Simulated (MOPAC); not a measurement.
# C2H9BN2 (SMILES CN(C)BN) at PM3, part 2 of 2

MOPAC 23.2.5. Earlier steps stand in the parts before.

**3. The doublet cation: a single-point energy at PM3**

The input, mol.mop:

```
PM3 DOUBLET 1SCF DISP CHARGE=1 AUX(PRECISION=6) THREADS=1


C     -0.763624 +1    -0.270581 +1     1.181115 +1
N      0.213265 +1    -0.230915 +1     0.082465 +1
C      1.297203 +1    -1.215646 +1     0.214920 +1
B      0.145427 +1     0.685327 +1    -1.052338 +1
N     -0.916393 +1     1.634549 +1    -1.162396 +1
H     -1.554997 +1     0.481016 +1     1.033731 +1
H     -1.246070 +1    -1.257364 +1     1.251211 +1
H     -0.283115 +1    -0.067580 +1     2.150326 +1
H      1.992571 +1    -1.140583 +1    -0.631785 +1
H      1.868391 +1    -1.055958 +1     1.142067 +1
H      0.901053 +1    -2.242089 +1     0.242223 +1
H      0.947689 +1     0.645988 +1    -1.861235 +1
H     -1.643980 +1     1.714750 +1    -0.490608 +1
H     -0.995824 +1     2.268624 +1    -1.916093 +1
```

Launch:

```bash
$ mopac mol.mop
```

mol.out:

```text
MOPAC v23.2.5
PM3 CALCULATION RESULTS

 *  PM3        - The PM3 Hamiltonian to be used
 *  DOUBLET    - SPIN STATE DEFINED AS A DOUBLET
 *
 *
 *
 *                 CHARGE ON SYSTEM = +1
 *
 *
 *
 *  1SCF       - DO 1 SCF AND THEN STOP
 *  THREADS=1  - MULTI-THREADING NOT USED
 *  AUX        - OUTPUT AUXILIARY INFORMATION
 *  DISP       - PRINT DISPERSION AND HYDROGEN BOND ENERGIES
PM3 DOUBLET 1SCF DISP CHARGE=1 AUX(PRECISION=6) THREADS=1

   ATOM   CHEMICAL          X               Y               Z
  NUMBER   SYMBOL      (ANGSTROMS)     (ANGSTROMS)     (ANGSTROMS)

     1       C         -0.76362400  *  -0.27058100  *   1.18111500  *
     2       N          0.21326500  *  -0.23091500  *   0.08246500  *
     3       C          1.29720300  *  -1.21564600  *   0.21492000  *
     4       B          0.14542700  *   0.68532700  *  -1.05233800  *
     5       N         -0.91639300  *   1.63454900  *  -1.16239600  *
     6       H         -1.55499700  *   0.48101600  *   1.03373100  *
     7       H         -1.24607000  *  -1.25736400  *   1.25121100  *
     8       H         -0.28311500  *  -0.06758000  *   2.15032600  *
     9       H          1.99257100  *  -1.14058300  *  -0.63178500  *
    10       H          1.86839100  *  -1.05595800  *   1.14206700  *
    11       H          0.90105300  *  -2.24208900  *   0.24222300  *
    12       H          0.94768900  *   0.64598800  *  -1.86123500  *
    13       H         -1.64398000  *   1.71475000  *  -0.49060800  *
    14       H         -0.99582400  *   2.26862400  *  -1.91609300  *

          CARTESIAN COORDINATES

    NO.       ATOM           X           Y           Z

     1         C         -0.7636     -0.2706      1.1811
     2         N          0.2133     -0.2309      0.0825
     3         C          1.2972     -1.2156      0.2149
     4         B          0.1454      0.6853     -1.0523
     5         N         -0.9164      1.6345     -1.1624
     6         H         -1.5550      0.4810      1.0337
     7         H         -1.2461     -1.2574      1.2512
     8         H         -0.2831     -0.0676      2.1503
     9         H          1.9926     -1.1406     -0.6318
    10         H          1.8684     -1.0560      1.1421
    11         H          0.9011     -2.2421      0.2422
    12         H          0.9477      0.6460     -1.8612
    13         H         -1.6440      1.7147     -0.4906
    14         H         -0.9958      2.2686     -1.9161

           Empirical Formula: C2 H9 N2 B  =    14 atoms

      MOLECULAR POINT GROUP   :   Cs

 DOUBLET STATE CALCULATION

          UHF CALCULATION, NO. OF ALPHA ELECTRONS =   15
                           NO. OF BETA  ELECTRONS =   14

 -------------------------------------------------------------------------------
 PM3 DOUBLET 1SCF DISP CHARGE=1 AUX(PRECISION=6) THREADS=1

     1SCF WAS SPECIFIED, SO BFGS WAS NOT USED
     SCF FIELD WAS ACHIEVED

                              PM3 CALCULATION

          FINAL HEAT OF FORMATION =        130.39836 KCAL/MOL =     545.58673 KJ/MOL

          TOTAL ENERGY            =     -18230.64012 KCAL/MOL = ELECTRONIC ENERGY + CORE-CORE REPULSION
          ENERGY OF ATOMS         =      18361.03848 KCAL/MOL
                              SUM =        130.39836 KCAL/MOL
          DISPERSION ENERGY       =          0.00000 KCAL/MOL
                              SUM =        130.39836 KCAL/MOL = FINAL HEAT OF FORMATION

          TOTAL ENERGY            =       -790.55538 EV
          ELECTRONIC ENERGY       =      -3116.99692 EV
          CORE-CORE REPULSION     =       2326.44155 EV
          COSMO AREA              =        124.13 SQUARE ANGSTROMS
          COSMO VOLUME            =        110.72 CUBIC ANGSTROMS

          IONIZATION POTENTIAL    =         15.758233 EV
          ALPHA SOMO LUMO (EV)    =        -15.758 -3.691
          BETA  SOMO LUMO (EV)    =        -16.695 -6.759
          NO. OF ALPHA ELECTRONS  =         15
          NO. OF BETA  ELECTRONS  =         14
          MOLECULAR WEIGHT        =         71.9165         POINT GROUP:  Cs

          MOLECULAR DIMENSIONS (Angstroms)

            Atom       Atom       Distance
            H    14    H    10     5.34873
            H    12    H     7     3.86344
            H     8    H    11     2.56148

          SCF CALCULATIONS        =          1

          WALL-CLOCK TIME         =      0.008 SECONDS
          COMPUTATION TIME        =      0.010 SECONDS

   ATOM   CHEMICAL          X               Y               Z
  NUMBER   SYMBOL      (ANGSTROMS)     (ANGSTROMS)     (ANGSTROMS)

     1       C         -0.76362400  *  -0.27058100  *   1.18111500  *
     2       N          0.21326500  *  -0.23091500  *   0.08246500  *
     3       C          1.29720300  *  -1.21564600  *   0.21492000  *
     4       B          0.14542700  *   0.68532700  *  -1.05233800  *
     5       N         -0.91639300  *   1.63454900  *  -1.16239600  *
     6       H         -1.55499700  *   0.48101600  *   1.03373100  *
     7       H         -1.24607000  *  -1.25736400  *   1.25121100  *
     8       H         -0.28311500  *  -0.06758000  *   2.15032600  *
     9       H          1.99257100  *  -1.14058300  *  -0.63178500  *
    10       H          1.86839100  *  -1.05595800  *   1.14206700  *
    11       H          0.90105300  *  -2.24208900  *   0.24222300  *
    12       H          0.94768900  *   0.64598800  *  -1.86123500  *
    13       H         -1.64398000  *   1.71475000  *  -0.49060800  *
    14       H         -0.99582400  *   2.26862400  *  -1.91609300  *

                             CARTESIAN COORDINATES

   1    C       -0.763624000    -0.270581000     1.181115000
   2    N        0.213265000    -0.230915000     0.082465000
   3    C        1.297203000    -1.215646000     0.214920000
   4    B        0.145427000     0.685327000    -1.052338000
   5    N       -0.916393000     1.634549000    -1.162396000
   6    H       -1.554997000     0.481016000     1.033731000
   7    H       -1.246070000    -1.257364000     1.251211000
   8    H       -0.283115000    -0.067580000     2.150326000
   9    H        1.992571000    -1.140583000    -0.631785000
  10    H        1.868391000    -1.055958000     1.142067000
  11    H        0.901053000    -2.242089000     0.242223000
  12    H        0.947689000     0.645988000    -1.861235000
  13    H       -1.643980000     1.714750000    -0.490608000
  14    H       -0.995824000     2.268624000    -1.916093000

           Empirical Formula: C2 H9 N2 B  =    14 atoms

      MOLECULAR POINT GROUP   :   Cs

          ALPHA EIGENVALUES
 -41.14028 -35.69526 -32.93890 -27.97099 -24.13296 -23.31683 -22.19059 -21.43563
 -20.75028 -18.64274 -18.61509 -18.25031 -18.03390 -17.82990 -15.75823  -3.69133
  -3.56398  -3.16530  -1.91226  -1.72073  -1.20892  -1.15359  -1.06429  -0.79458
  -0.69179  -0.44371  -0.11412   0.32766   0.64815

           BETA EIGENVALUES
 -40.96822 -35.44911 -32.88118 -27.71604 -24.02132 -23.20118 -22.10843 -20.67622
 -20.62980 -18.58813 -18.45267 -18.24589 -18.02852 -16.69461  -6.75857  -3.43420
  -3.33324  -2.94604  -1.78041  -1.70659  -1.14552  -1.04448  -1.00130  -0.66519
  -0.66008  -0.41352  -0.01045   0.38409   0.60460

              NET ATOMIC CHARGES AND DIPOLE CONTRIBUTIONS

  ATOM NO.   TYPE          CHARGE      No. of ELECS.   s-Pop       p-Pop
    1          C          -0.227895        4.2279     1.16742     3.06048
    2          N           0.603955        4.3960     1.25682     3.13923
    3          C          -0.209333        4.2093     1.16665     3.04268
    4          B          -0.654810        3.6548     0.99629     2.65852
    5          N           0.655222        4.3448     1.17004     3.17474
    6          H           0.080001        0.9200     0.92000
    7          H           0.114993        0.8850     0.88501
    8          H           0.115020        0.8850     0.88498
    9          H           0.115054        0.8849     0.88495
   10          H           0.107008        0.8930     0.89299
   11          H           0.106979        0.8930     0.89302
   12          H           0.136714        0.8633     0.86329
   13          H           0.008959        0.9910     0.99104
   14          H           0.048135        0.9519     0.95187
 DIPOLE           X         Y         Z       TOTAL
 POINT-CHG.    -1.662     1.416    -0.078     2.185
 HYBRID        -0.572     0.105     0.470     0.748
 SUM           -2.234     1.521     0.393     2.731

          ATOMIC ORBITAL ELECTRON POPULATIONS

     Atom    s        px        py        pz
    1  C   1.16742   0.99986   1.07477   0.98585
    2  N   1.25682   1.02149   1.07299   1.04475
    3  C   1.16665   0.97454   0.98320   1.08494
    4  B   0.99629   0.92870   0.82182   0.90800
    5  N   1.17004   1.05031   1.09231   1.03213
    6  H   0.92000
    7  H   0.88501
    8  H   0.88498
    9  H   0.88495
   10  H   0.89299
   11  H   0.89302
   12  H   0.86329
   13  H   0.99104
   14  H   0.95187

                    (SZ)    =    0.500000
                    (S**2)  =    0.886383

          ATOMIC ORBITAL SPIN POPULATIONS

    Atom   Total    s     px     py     pz
         Atomic
    1  C -0.0512 -0.006 -0.015 -0.011 -0.020
    2  N  0.7872  0.030  0.225  0.330  0.202
    3  C -0.0520 -0.006 -0.017 -0.019 -0.010
    4  B -0.4295 -0.018 -0.124 -0.174 -0.113
    5  N  0.6313  0.022  0.183  0.266  0.160
    6  H  0.0036  0.004
    7  H  0.0311  0.031
    8  H  0.0313  0.031
    9  H  0.0034  0.003
   10  H  0.0330  0.033
   11  H  0.0329  0.033
   12  H  0.0178  0.018
   13  H -0.0189 -0.019
   14  H -0.0200 -0.020

 *                    *
 * JOB ENDED NORMALLY *
 *                    *

 TOTAL JOB TIME:             0.02 SECONDS

 == MOPAC DONE ==
```

Run time: 0.04 s. Hardware: 1 thread of Arm Neoverse V2, shared host.

**4. Outcome**

This closing draws on all 2 parts.

Level: PM3.

```
                                          quantity           value
                     run 2, PM3: heat of formation  -41.3 kcal/mol
            run 2, PM3: lowest harmonic wavenumber         95 cm⁻¹
           run 2, PM3: highest harmonic wavenumber       3569 cm⁻¹
                     run 2, PM3: zero-point energy    310.6 kJ/mol
                      doublet cation: total energy    -29.05237 Eh
        doublet cation: HOMO energy (over α and β)       -15.76 eV
        doublet cation: LUMO energy (over α and β)        -6.76 eV
                 doublet cation: heat of formation  130.4 kcal/mol
                              doublet cation: ⟨S²⟩           0.886
vertical ionisation energy (to the doublet cation)        7.447 eV
```

Removing an electron at fixed nuclei costs 7.45 eV (719 kJ/mol). All 36 modes (run 2, PM3) are real, so the shape is a minimum at this level. ⟨S²⟩ (doublet cation) is 0.89 where a pure doublet has 0.75: the reference is spin-contaminated.
